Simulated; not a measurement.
**CF₃GeN: geometry optimisation**

Program: an electronic-structure code. Level of theory: RHF/def2-SVPD. These are calculated values, not measurements.

**1. The system as given**

SMILES `N#[C][Ge]([F])([F])[F]`, 6 atoms, charge 0, spin multiplicity 1.

Atoms are counted from 1 here; the program's logs count them from 0.

Bond lengths: N1–C2 1.170 Å, C2–Ge3 1.903 Å, Ge3–F4 1.733 Å, Ge3–F5 1.733 Å, Ge3–F6 1.733 Å. Angles: N1–C2–Ge3 179.9°, C2–Ge3–F4 110.6°, C2–Ge3–F5 110.6°, C2–Ge3–F6 110.6°, F4–Ge3–F5 108.3°, F4–Ge3–F6 108.3°, F5–Ge3–F6 108.3°.

Geometry (Å):

```xyz
6

N     2.2230   -0.7698    0.9972
C     1.2057   -0.4197    0.5362
Ge   -0.4487    0.1455   -0.2144
F    -1.4966   -1.2104   -0.4725
F    -0.1905    0.9318   -1.7371
F    -1.2510    1.2586    0.8443
```

**2. Relaxation**

input.yaml reads:

```yaml
crystal:
  periodic: [false, false, false]
  atoms:
    - { symbol: "N", position_ang: [2.223, -0.769762, 0.99724] }
    - { symbol: C, position_ang: [1.205721, -0.419733, 0.536208] }
    - { symbol: Ge, position_ang: [-0.448686, 0.145477, -0.214385] }
    - { symbol: F, position_ang: [-1.49655, -1.210397, -0.472469] }
    - { symbol: F, position_ang: [-0.19049, 0.931809, -1.737075] }
    - { symbol: F, position_ang: [-1.250995, 1.258607, 0.84428] }
basis:
  gaussian: { orbitals: def2-SVPD }
hamiltonian:
  xc: hf
output:
  forces: true
relax:
  f_tol: 0.003
  max_steps: 120
```

On the command line:

```sh
dft run input.yaml --threads 1 --pin off --max-ram 2560MiB --backend cpu --events-out ev --progress --plain --runs-dir out
```

Q: Estimate wall time and peak memory on 1 thread of Arm Neoverse V2, shared host.

About 37 s, with a peak of 0.39 GiB.
